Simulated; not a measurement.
# Hf (bcc): from the first guess to the electronic structure

Aim: bring Hf (bcc) to zero pressure, then compute its bands, density of states and charges. Whether the element takes this structure at low temperature is a separate question.

This is Hf in the bcc structure; at room conditions it is hcp.

Computed with an electronic-structure code (DFT r²SCAN, scalar-relativistic, plane waves, PAW (the target; the first runs use scalar-relativistic PBE), unless a step's input says otherwise).

### 1 The structure to begin with

Symmetry: Im-3m, No. 229, cubic system. Conventional cell: a = 3.554 Å, b = 3.554 Å, c = 3.554 Å, α = 90.00°, β = 90.00°, γ = 90.00°. Hf (site symmetry m-3m) has 8 Hf at 3.08 Å as nearest neighbours.

Coordinates:

```
Hf
1.0
    -1.77705    1.77705    1.77705
     1.77705   -1.77705    1.77705
     1.77705    1.77705   -1.77705
Hf
1
Direct
  0.00000 0.00000 0.00000
```

### 2 The first run (PBE, 8×8×8 mesh)

File input.yaml:

```yaml
crystal:
  lattice:
    - [-1.777047825, 1.777047825, 1.777047825]
    - [1.777047825, -1.777047825, 1.777047825]
    - [1.777047825, 1.777047825, -1.777047825]
  atoms:
    - { symbol: Hf, position: [0.0, 0.0, 0.0] }
basis:
  ecutwfc: 420
  ecutrho_ratio: 4
kpoints:
  mp_grid: { grid: [8, 8, 8] }
hamiltonian:
  xc: pbe
scf:
  occupations: { method: gaussian, width: 0.05 }
output:
  forces: true
  stress: true
  eigenvalues: true
```

Standard output, shortened:

```text
Warning: RAYON_NUM_THREADS=2 ignored (pool sized by the plan → 2); use --threads N
[...]
Pseudopotentials: kind: paw
Pseudopotential: Hf, paw, valence charge 26, recommended cutoff 420 eV (normal), Hf.paw
Functional definition: PBE
[...]
Crystal: 1 atoms, lattice volume = 22.447 Å³
Basis set: ecut = 420 eV, 429 PW (Γ), exchange–correlation on 48×48×48 points (8 copies of the dense FFT grid, shifted against one another)
Bands: 17, of which v1, the nominal top of the filled ones, is band 13 counted from 1 (12 counted from 0)
Symmetry: 48 space group operations
Space group: Im-3m (ITA 229), of the structure as read, at distance tolerance 2.8e-5 Å
k-points: 29 of 512
[...]
SCF iter   1: F=—  HF=-15721.190441 eV  |F-HF|=—  |Δ(HF+E_count)|=         —  Δρ=2.12e-3  dr2=3.96e-4  ethr=1.77e-3  ⟨swp⟩=5.1  Hψ=2094  notcnv=0
[...]
SCF iter   6: F=-15721.190255 eV  HF=-15721.190255 eV  |F-HF|=3.15e-8  |Δ(HF+E_count)|=   8.96e-8  Δρ=6.78e-6  dr2=1.15e-8  ethr=1.25e-10  ⟨swp⟩=5.5  Hψ=1990  notcnv=0
[...]
SCF converged after 6 iterations
Free energy (F): -15721.190255 eV
[...]
E sigma→0 (E₀):  -15721.189016 eV
Entropy (-TS):   -0.002479 eV (-2.479 meV/atom)
Fermi energy:    19.449927 eV
[...]
--- Forces (eV/Å), atoms counted from 1 ---
  atom   1  Hf     0.00000000    -0.00000000     0.00000000
[...]
--- Stress (GPa, compression-positive) ---
       -0.920934      -0.000000      -0.000000
       -0.000000      -0.920934      -0.000000
       -0.000000       0.000000      -0.920934
  P = ⅓ Tr σ = -0.9209 GPa (-9.209 kbar)
--- Band table (eV; the first three rows and the last of 29) ---
  k-point 0: bands = ["-42.0704", "-10.3451", "-10.3451", "-10.3451", "7.9651", "7.9651", "7.9651", "8.0380", "8.0380", "8.0380", "8.0657", "12.4705", "21.0040", "21.0040", "21.0041", "23.7755", "23.7755"]
[...]
```

Wall time 1.4 s (2 threads of an x86-64 CPU, shared host); peak memory 0.34 GiB.

This gives: volume 22.447 Å³/atom, pressure -0.92 GPa, no gap.

### 3 Volume 22.309 Å³/atom (PBE, 8×8×8 mesh)

Changes to input.yaml since step 2:

```diff
@@ -2,5 +2,5 @@
   lattice:
-    - [-1.777047825, 1.777047825, 1.777047825]
-    - [1.777047825, -1.777047825, 1.777047825]
-    - [1.777047825, 1.777047825, -1.777047825]
+    - [-1.7734035948, 1.7734035948, 1.7734035948]
+    - [1.7734035948, -1.7734035948, 1.7734035948]
+    - [1.7734035948, 1.7734035948, -1.7734035948]
   atoms:
```

Standard output, shortened:

```text
Warning: RAYON_NUM_THREADS=2 ignored (pool sized by the plan → 2); use --threads N
[...]
[... 3 set-up lines as earlier in the session ...]
[...]
Crystal: 1 atoms, lattice volume = 22.309 Å³
Basis set: ecut = 420 eV, 429 PW (Γ), exchange–correlation on 48×48×48 points (8 copies of the dense FFT grid, shifted against one another)
Bands: 17, of which v1, the nominal top of the filled ones, is band 13 counted from 1 (12 counted from 0)
[... 2 set-up lines as earlier in the session ...]
k-points: 29 of 512
[...]
SCF iter   1: F=—  HF=-15721.190968 eV  |F-HF|=—  |Δ(HF+E_count)|=         —  Δρ=2.12e-3  dr2=3.86e-4  ethr=1.77e-3  ⟨swp⟩=5.0  Hψ=2103  notcnv=0
[...]
SCF iter   7: F=-15721.190770 eV  HF=-15721.190770 eV  |F-HF|=2.73e-8  |Δ(HF+E_count)|=   2.28e-8  Δρ=2.58e-6  dr2=1.03e-9  ethr=2.23e-11  ⟨swp⟩=4.1  Hψ=1587  notcnv=0
[...]
SCF converged after 7 iterations
Free energy (F): -15721.190770 eV
[...]
E sigma→0 (E₀):  -15721.189581 eV
Entropy (-TS):   -0.002379 eV (-2.379 meV/atom)
Fermi energy:    19.581222 eV
[...]
--- Forces (eV/Å), atoms counted from 1 ---
  atom   1  Hf     0.00000000    -0.00000000     0.00000000
[...]
--- Stress (GPa, compression-positive) ---
       -0.285468       0.000000      -0.000000
        0.000000      -0.285468       0.000000
        0.000000       0.000000      -0.285468
  P = ⅓ Tr σ = -0.2855 GPa (-2.855 kbar)
--- Band table (eV; the first three rows and the last of 29) ---
  k-point 0: bands = ["-41.9217", "-10.1908", "-10.1908", "-10.1908", "8.1147", "8.1147", "8.1147", "8.1891", "8.1891", "8.1891", "8.2172", "12.5842", "21.1413", "21.1413", "21.1413", "23.9304", "23.9304"]
[...]
```

Wall time 0.37 s (2 threads of an x86-64 CPU, shared host); peak memory 0.34 GiB.

Read off: volume 22.309 Å³/atom, pressure -0.29 GPa, no gap.

### 4 First run at r²SCAN

Changes to input.yaml since step 3:

```diff
@@ -8,8 +8,8 @@
 basis:
-  ecutwfc: 420
+  ecutwfc: 500
   ecutrho_ratio: 4
 kpoints:
-  mp_grid: { grid: [8, 8, 8] }
+  mp_grid: { grid: [16, 16, 16] }
 hamiltonian:
-  xc: pbe
+  xc: r2scan
 scf:
```

Standard output, shortened:

```text
Warning: RAYON_NUM_THREADS=2 ignored (pool sized by the plan → 2); use --threads N
[...]
[... 1 set-up line as earlier in the session ...]
Pseudopotential: Hf, paw, valence charge 26, recommended cutoff 500 eV (meta_gga), Hf.paw
Functional definition: r2SCAN
[...]
Crystal: 1 atoms, lattice volume = 22.309 Å³
Basis set: ecut = 500 eV, 555 PW (Γ), exchange–correlation on 96×96×96 points (64 copies of the dense FFT grid, shifted against one another)
Bands: 17, of which v1, the nominal top of the filled ones, is band 13 counted from 1 (12 counted from 0)
[... 2 set-up lines as earlier in the session ...]
k-points: 145 of 4096
[...]
SCF iter   1: F=—  HF=-15732.850729 eV  |F-HF|=—  |Δ(HF+E_count)|=         —  Δρ=6.49e-3  dr2=5.51e-3  dr2_τ=1.56e-2  ethr=1.77e-3  ⟨swp⟩=4.6  Hψ=10471  notcnv=0
[...]
SCF iter   7: F=-15732.854831 eV  HF=-15732.854831 eV  |F-HF|=4.08e-9  |Δ(HF+E_count)|=   7.82e-8  Δρ=9.15e-6  dr2=1.35e-8  dr2_τ=5.63e-10  ethr=3.85e-10  ⟨swp⟩=5.9  Hψ=11318  notcnv=0
[...]
SCF converged after 7 iterations
Free energy (F): -15732.854831 eV
[...]
E sigma→0 (E₀):  -15732.853728 eV
Entropy (-TS):   -0.002205 eV (-2.205 meV/atom)
Fermi energy:    19.515490 eV
[...]
--- Forces (eV/Å), atoms counted from 1 ---
  atom   1  Hf     0.00000000    -0.00000000     0.00000000
[...]
--- Stress (GPa, compression-positive) ---
       -0.897078       0.000000      -0.000000
        0.000000      -0.897078      -0.000000
       -0.000000       0.000000      -0.897078
  P = ⅓ Tr σ = -0.8971 GPa (-8.971 kbar)
--- Band table (eV; the first three rows and the last of 145) ---
  k-point 0: bands = ["-43.7843", "-11.3839", "-11.3839", "-11.3839", "7.7911", "7.7911", "7.7911", "7.8702", "7.8702", "7.8702", "7.8984", "12.1322", "21.2737", "21.2737", "21.2737", "24.1145", "24.1145"]
[...]
```

It took 2 s on 2 threads of an x86-64 CPU, shared host; peak memory 0.47 GiB.

This gives: volume 22.309 Å³/atom, pressure -0.90 GPa, no gap.

### 5 Stepping to 22.176 Å³/atom

Changes to input.yaml since step 4:

```diff
@@ -2,5 +2,5 @@
   lattice:
-    - [-1.7734035948, 1.7734035948, 1.7734035948]
-    - [1.7734035948, -1.7734035948, 1.7734035948]
-    - [1.7734035948, 1.7734035948, -1.7734035948]
+    - [-1.7698612335, 1.7698612335, 1.7698612335]
+    - [1.7698612335, -1.7698612335, 1.7698612335]
+    - [1.7698612335, 1.7698612335, -1.7698612335]
   atoms:
```

Standard output, shortened:

```text
Warning: RAYON_NUM_THREADS=2 ignored (pool sized by the plan → 2); use --threads N
[...]
[... 3 set-up lines as earlier in the session ...]
[...]
Crystal: 1 atoms, lattice volume = 22.176 Å³
Basis set: ecut = 500 eV, 555 PW (Γ), exchange–correlation on 96×96×96 points (64 copies of the dense FFT grid, shifted against one another)
Bands: 17, of which v1, the nominal top of the filled ones, is band 13 counted from 1 (12 counted from 0)
[... 2 set-up lines as earlier in the session ...]
k-points: 145 of 4096
[...]
SCF iter   1: F=—  HF=-15732.850927 eV  |F-HF|=—  |Δ(HF+E_count)|=         —  Δρ=6.46e-3  dr2=5.48e-3  dr2_τ=1.54e-2  ethr=1.77e-3  ⟨swp⟩=4.5  Hψ=10510  notcnv=0
[...]
SCF iter   7: F=-15732.855341 eV  HF=-15732.855341 eV  |F-HF|=4.95e-9  |Δ(HF+E_count)|=   1.16e-7  Δρ=1.02e-5  dr2=1.66e-8  dr2_τ=7.30e-10  ethr=3.85e-10  ⟨swp⟩=5.8  Hψ=11302  notcnv=0
[...]
SCF converged after 7 iterations
Free energy (F): -15732.855341 eV
[...]
E sigma→0 (E₀):  -15732.854306 eV
Entropy (-TS):   -0.002069 eV (-2.069 meV/atom)
Fermi energy:    19.645993 eV
[...]
--- Forces (eV/Å), atoms counted from 1 ---
  atom   1  Hf     0.00000000     0.00000000     0.00000000
[...]
--- Stress (GPa, compression-positive) ---
       -0.324120       0.000000       0.000000
       -0.000000      -0.324120      -0.000000
       -0.000000       0.000000      -0.324120
  P = ⅓ Tr σ = -0.3241 GPa (-3.241 kbar)
--- Band table (eV; the first three rows and the last of 145) ---
  k-point 0: bands = ["-43.6353", "-11.2296", "-11.2296", "-11.2296", "7.9405", "7.9405", "7.9405", "8.0211", "8.0211", "8.0211", "8.0500", "12.2434", "21.4089", "21.4089", "21.4089", "24.2678", "24.2678"]
[...]
```

Wall time 2 s (2 threads of an x86-64 CPU, shared host); peak memory 0.47 GiB.

In short: volume 22.176 Å³/atom, pressure -0.32 GPa, metallic.

### 6 Volume 22.102 Å³/atom

Changes to input.yaml since step 5:

```diff
@@ -2,5 +2,5 @@
   lattice:
-    - [-1.7698612335, 1.7698612335, 1.7698612335]
-    - [1.7698612335, -1.7698612335, 1.7698612335]
-    - [1.7698612335, 1.7698612335, -1.7698612335]
+    - [-1.7679019289, 1.7679019289, 1.7679019289]
+    - [1.7679019289, -1.7679019289, 1.7679019289]
+    - [1.7679019289, 1.7679019289, -1.7679019289]
   atoms:
```

Standard output, shortened:

```text
Warning: RAYON_NUM_THREADS=2 ignored (pool sized by the plan → 2); use --threads N
[...]
[... 3 set-up lines as earlier in the session ...]
[...]
Crystal: 1 atoms, lattice volume = 22.102 Å³
Basis set: ecut = 500 eV, 555 PW (Γ), exchange–correlation on 96×96×96 points (64 copies of the dense FFT grid, shifted against one another)
Bands: 17, of which v1, the nominal top of the filled ones, is band 13 counted from 1 (12 counted from 0)
[... 2 set-up lines as earlier in the session ...]
k-points: 145 of 4096
[...]
SCF iter   1: F=—  HF=-15732.850815 eV  |F-HF|=—  |Δ(HF+E_count)|=         —  Δρ=6.45e-3  dr2=5.46e-3  dr2_τ=1.54e-2  ethr=1.77e-3  ⟨swp⟩=4.5  Hψ=10535  notcnv=0
[...]
SCF iter   7: F=-15732.855416 eV  HF=-15732.855416 eV  |F-HF|=5.85e-9  |Δ(HF+E_count)|=   1.43e-7  Δρ=1.10e-5  dr2=1.96e-8  dr2_τ=8.79e-10  ethr=3.85e-10  ⟨swp⟩=5.8  Hψ=11296  notcnv=0
[...]
SCF converged after 7 iterations
Free energy (F): -15732.855416 eV
[...]
E sigma→0 (E₀):  -15732.854421 eV
Entropy (-TS):   -0.001990 eV (-1.990 meV/atom)
Fermi energy:    19.718658 eV
[...]
--- Forces (eV/Å), atoms counted from 1 ---
  atom   1  Hf     0.00000000     0.00000000    -0.00000000
[...]
--- Stress (GPa, compression-positive) ---
        0.000467      -0.000000       0.000000
       -0.000000       0.000467       0.000000
       -0.000000      -0.000000       0.000467
  P = ⅓ Tr σ = 0.0005 GPa (0.005 kbar)
--- Band table (eV; the first three rows and the last of 145) ---
  k-point 0: bands = ["-43.5526", "-11.1439", "-11.1439", "-11.1439", "8.0235", "8.0235", "8.0235", "8.1049", "8.1049", "8.1049", "8.1341", "12.3054", "21.4840", "21.4840", "21.4840", "24.3529", "24.3529"]
[...]
```

Wall time 1.9 s (2 threads of an x86-64 CPU, shared host); peak memory 0.48 GiB.

Read off: volume 22.102 Å³/atom, pressure 0.00 GPa, metallic.

### 7 Pressure against volume so far

| step | level | mesh | relaxed | volume (Å³/atom) | pressure (GPa) |
| --- | --- | --- | --- | --- | --- |
| 2 | PBE | 8×8×8 | nothing | 22.447 | -0.92 |
| 3 | PBE | 8×8×8 | nothing | 22.309 | -0.29 |
| 4 | r²SCAN | 16×16×16 | nothing | 22.309 | -0.90 |
| 5 | r²SCAN | 16×16×16 | nothing | 22.176 | -0.32 |
| 6 | r²SCAN | 16×16×16 | nothing | 22.102 | 0.00 |

How the cell compares, before and after:

| cell as typed | before | after | change |
| --- | --- | --- | --- |
| a (Å) | 3.078 | 3.062 | -0.5 % |
| b (Å) | 3.078 | 3.062 | -0.5 % |
| c (Å) | 3.078 | 3.062 | -0.5 % |
| volume (Å³/atom) | 22.447 | 22.102 | -1.5 % |
| shortest distance (Å) | 3.078 | 3.062 | -0.5 % |
| space group | Im-3m | Im-3m | same |

### 8 The electronic structure

Changes to input.yaml since step 6:

```diff
@@ -12,2 +12,7 @@
   mp_grid: { grid: [16, 16, 16] }
+  band_path:
+    path:
+      - [[0.0, 0.0, 0.0], [0.5, -0.5, 0.5], [0.0, 0.0, 0.5], [0.0, 0.0, 0.0], [0.25, 0.25, 0.25], [0.5, -0.5, 0.5]]
+      - [[0.25, 0.25, 0.25], [0.0, 0.0, 0.5]]
+    npoints: 14
 hamiltonian:
@@ -16,2 +21,3 @@
   occupations: { method: gaussian, width: 0.05 }
+  n_extra_bands: 10
 output:
@@ -20 +26,4 @@
   eigenvalues: true
+  populations: true
+  dos: { projected: true, de: 0.02, nscf_kmesh: { grid: [24, 24, 24] } }
+  bader: true
```

Standard output:

```text
Warning: RAYON_NUM_THREADS=2 ignored (pool sized by the plan → 2); use --threads N
scf.n_extra_bands = 10 over 13 filled bands (N_el = 26.0): the run solves 23 bands
Engine: dft, x86_64-unknown-linux-gnu
[... 3 set-up lines as earlier in the session ...]
  parameter k0 = 0.174
  parameter k1 = 0.065
  parameter a1 = 4.9479
  exchange = r2scan_x(k0 = k0, k1 = k1, a1 = a1)
  correlation = r2scan_c
Crystal: 1 atoms, lattice volume = 22.102 Å³
Basis set: ecut = 500 eV, 555 PW (Γ), exchange–correlation on 96×96×96 points (64 copies of the dense FFT grid, shifted against one another)
Bands: 23, of which v1, the nominal top of the filled ones, is band 13 counted from 1 (12 counted from 0)
[... 2 set-up lines as earlier in the session ...]
k-points: 145 of 4096
Non-local potential: Hf, projectors of the file, l = 0: 3, l = 1: 2, l = 2: 2, l = 3: 3
PAW form: soft (Blöchl's): semilocal exchange-correlation on the pseudo side does not see the compensation charge
PAW frozen core: Hf, regenerated for the run's functional (the file was generated under x = pbe(κ = 0.804, μ = 0.2195149727645171), c = pbe(β = 0.06672455060314922))
PAW one-centre angular grid: Hf, 974 points (default); XC on 160 Gauss nodes
Initial density: superposition of atomic densities (neutral atoms: chi_scale 0, normalization atom), corrected by the library's trained network
Initial wavefunctions: pseudopotential atomic-orbital guess
Functional: x = r2scan, c = r2scan; τ floored in thin density (d = 2e-4 eV/Å³)
SCF iter   1: F=—  HF=-15732.850806 eV  |F-HF|=—  |Δ(HF+E_count)|=         —  Δρ=6.45e-3  dr2=5.44e-3  dr2_τ=1.53e-2  ethr=1.77e-3  ⟨swp⟩=5.0  Hψ=14910  notcnv=0  defer=39
preconditioner: auto → Kerker (q_TF=auto, 2.803 Å⁻¹)  [metal: Δε(μ)=0.018 eV  Ē_g=27.594 eV  σ=0.050 eV  W_gap=0.19  n_scr=12 (ndim 8)  ℏωp=38.7 eV  f_vac=0.000  D(μ)=1.33/eV (n_scr^D=12)]
SCF iter   2: F=—  HF=-15732.855508 eV  |F-HF|=—  |Δ(HF+E_count)|=   4.70e-3  Δρ=2.87e-3  dr2=8.73e-4  dr2_τ=7.72e-4  ethr=2.09e-5  ⟨swp⟩=2.9  Hψ=7724  notcnv=0  defer=595
SCF iter   3: F=—  HF=-15732.855058 eV  |F-HF|=—  |Δ(HF+E_count)|=   4.50e-4  Δρ=2.22e-3  dr2=5.35e-4  dr2_τ=9.31e-5  ethr=3.36e-6  ⟨swp⟩=2.2  Hψ=4817  notcnv=0  defer=595
SCF iter   4: F=—  HF=-15732.855428 eV  |F-HF|=—  |Δ(HF+E_count)|=   3.70e-4  Δρ=4.16e-4  dr2=2.48e-5  dr2_τ=3.80e-6  ethr=2.06e-6  ⟨swp⟩=2.0  Hψ=5014  notcnv=0  defer=595
SCF iter   5: F=—  HF=-15732.855415 eV  |F-HF|=—  |Δ(HF+E_count)|=   1.32e-5  Δρ=1.61e-4  dr2=6.10e-6  dr2_τ=4.14e-7  ethr=9.54e-8  ⟨swp⟩=2.0  Hψ=4624  notcnv=0  defer=595
SCF iter   6: F=—  HF=-15732.855416 eV  |F-HF|=—  |Δ(HF+E_count)|=   9.53e-7  Δρ=5.00e-5  dr2=4.73e-7  dr2_τ=1.31e-8  ethr=2.35e-8  ⟨swp⟩=2.5  Hψ=4298  notcnv=0  defer=595
SCF iter   7: F=-15732.855416 eV  HF=-15732.855416 eV  |F-HF|=5.68e-9  |Δ(HF+E_count)|=   1.80e-7  Δρ=1.11e-5  dr2=2.04e-8  dr2_τ=1.09e-9  ethr=3.85e-10  ⟨swp⟩=8.8  Hψ=16677  notcnv=0
SCF 1 converged in 7 iterations: F = -15732.855416 eV  dr2 = 2.04e-8
NSCF: frozen V_eff on 86 k-points
NSCF: frozen V_eff on 413 k-points
SCF converged after 7 iterations
Free energy (F): -15732.855416 eV
Harris-Foulkes:  -15732.855416 eV  (|F-HF|=5.68e-9)
Internal energy: -15732.853426 eV  (E = F + TS)
E sigma→0 (E₀):  -15732.854421 eV
Entropy (-TS):   -0.001990 eV (-1.990 meV/atom)
Fermi energy:    19.718661 eV
--- Per-component energies (eV) ---
  E_band       = 28.167594
  E_kinetic    = 425.120657
  E_local      = -5039.042433  (includes V_loc(G=0)·N_el)
  E_nonlocal   = -1248.819222
  E_hartree    = 2374.565930
  E_xc         = -283.373467
  E_vxc        = -293.432028  (∫ρ·V_xc dr)
  E_paw        = -6952.174058  (= ΣΔE_a)
  E_vpaw       = 1420.663641  (= ΣTr[D̂ρ^β])
  E_aug_tail   = -0.000001  (compensation charges beyond the density's cutoff)
  E_vtau       = 14.544630  (kinetic-family band-sum trace: ∫τ·v_τ [+ j·A + Jᵃ·Aᵃ] dr)
  E_ewald      = -5009.452355
  E_core_change = 0.321522  (= ΣΔE_core)
  E_smearing   = -0.001990  (= −TS)
  E_closure    = 0.000000  (closes the sum)
  Σ components = -15732.855416   (vs F -15732.855416, Δ=0.00e0)
--- Forces (eV/Å), atoms counted from 1 ---
  atom   1  Hf     0.00000000     0.00000000     0.00000000
  max |Σ_I F_I| component: 1.17e-30 eV/Å
--- Stress (GPa, compression-positive) ---
        0.000522      -0.000000      -0.000000
       -0.000000       0.000522      -0.000000
        0.000000      -0.000000       0.000522
  P = ⅓ Tr σ = 0.0005 GPa (0.005 kbar)
--- Band table (eV; the first three rows and the last of 145) ---
  k-point 0: bands = ["-43.5526", "-11.1439", "-11.1439", "-11.1439", "8.0236", "8.0236", "8.0236", "8.1050", "8.1050", "8.1050", "8.1342", "12.3054", "21.4840", "21.4840", "21.4840", "24.3529", "24.3529", "33.5851", "33.5851", "33.5851", "43.5685", "43.5685", "45.4419"]
  k-point 1: bands = ["-43.5497", "-11.1800", "-11.1549", "-11.1441", "8.0246", "8.0258", "8.0258", "8.1029", "8.1042", "8.1043", "8.1314", "12.4581", "21.3730", "21.4390", "21.6336", "24.1725", "24.3506", "33.7302", "33.8635", "34.0103", "42.0718", "42.8269", "45.2364"]
  k-point 2: bands = ["-43.5413", "-11.2817", "-11.1862", "-11.1447", "8.0272", "8.0321", "8.0321", "8.0972", "8.1012", "8.1022", "8.1247", "12.9002", "21.0749", "21.2462", "22.0768", "23.8468", "24.3565", "34.0709", "34.6627", "35.0174", "40.2840", "41.2790", "44.5081"]
  k-point 144: bands = ["-43.4181", "-11.7550", "-11.7550", "-11.7550", "8.0081", "8.0610", "8.0610", "8.0610", "8.1124", "8.1124", "8.1124", "16.9522", "16.9522", "26.9012", "26.9012", "26.9012", "27.3666", "27.3666", "27.3666", "33.8516", "40.6715", "40.6715", "42.1550"]
--- Löwdin populations: 1 site ---
  site symbol       q [e]
     0     Hf     25.9196
  spilling = 0.003091 (of n_electrons = 26.000000)
--- Bader charges: 1 site ---
  site symbol  charge [e]  shift [e]
     0     Hf      0.0000     0.0000
  estimated error of the sums over rays = 2.5e-7 e
```

It took 8.3 s on 2 threads of an x86-64 CPU, shared host; peak memory 0.52 GiB.

In short: volume 22.102 Å³/atom, pressure 0.00 GPa, a metal on this mesh.

Levels next to the Fermi level at the named points, in eV from the Fermi level:

| point | filled | empty |
| --- | --- | --- |
| Γ | -7.41 | 1.76 1.76 1.76 |
| H | -2.77 -2.77 |  |
| N | -3.51 -0.42 | 0.96 4.52 5.53 |
| P | -0.70 -0.70 -0.70 | 5.70 5.70 6.51 |


Where fewer filled levels are listed, no further ones lie within 9 eV under the Fermi level in the band file.

Bands that cross the Fermi level on the path (counted from 0), with the number of crossings: 12: 5, 13: 3.

States per cell in windows of 1 eV (zero at the Fermi level), total and by projection:

| from | to | total | Hf 5d | Hf 6s |
| --- | --- | --- | --- | --- |
| -7 | -6 | 0.07 | 0.00 | 0.07 |
| -6 | -5 | 0.13 | 0.01 | 0.11 |
| -5 | -4 | 0.22 | 0.05 | 0.16 |
| -4 | -3 | 0.50 | 0.28 | 0.20 |
| -3 | -2 | 0.83 | 0.67 | 0.14 |
| -2 | -1 | 0.53 | 0.49 | 0.03 |
| -1 | 0 | 1.61 | 1.50 | 0.03 |
| 0 | 1 | 1.44 | 1.21 | 0.10 |
| 1 | 2 | 0.50 | 0.48 | 0.01 |
| 2 | 3 | 0.47 | 0.44 | 0.02 |
| 3 | 4 | 0.85 | 0.80 | 0.02 |
| 4 | 5 | 1.16 | 1.11 | 0.02 |
| 5 | 6 | 2.02 | 1.74 | 0.19 |

The projection uses the shells of the potentials' files: it has no valence p orbitals on Hf, so such weight is missing from the shares.

### 9 Outcome

| quantity | value |
| --- | --- |
| space group | Im-3m (No. 229) |
| conventional cell | a = 3.536 Å, b = 3.536 Å, c = 3.536 Å, α = 90.00°, β = 90.00°, γ = 90.00° |
| volume | 22.102 Å³/atom |
| pressure | 0.00 GPa |
| gap | none (metal) |
| states at the Fermi level | 1.7 per eV per cell |

In words: From the first run shown, the volume went from 22.45 to 22.10 Å³/atom (-1.5 %) in 5 runs, where the pressure is zero within 0.01 GPa. Bands cross the Fermi level, so it is a metal at this level; the largest share of the states at the Fermi level is Hf 5d (92 % of the projected weight). Spin–orbit coupling is left out, though the cell holds Hf; in elements this heavy it can shift levels and gaps by tenths of an eV.
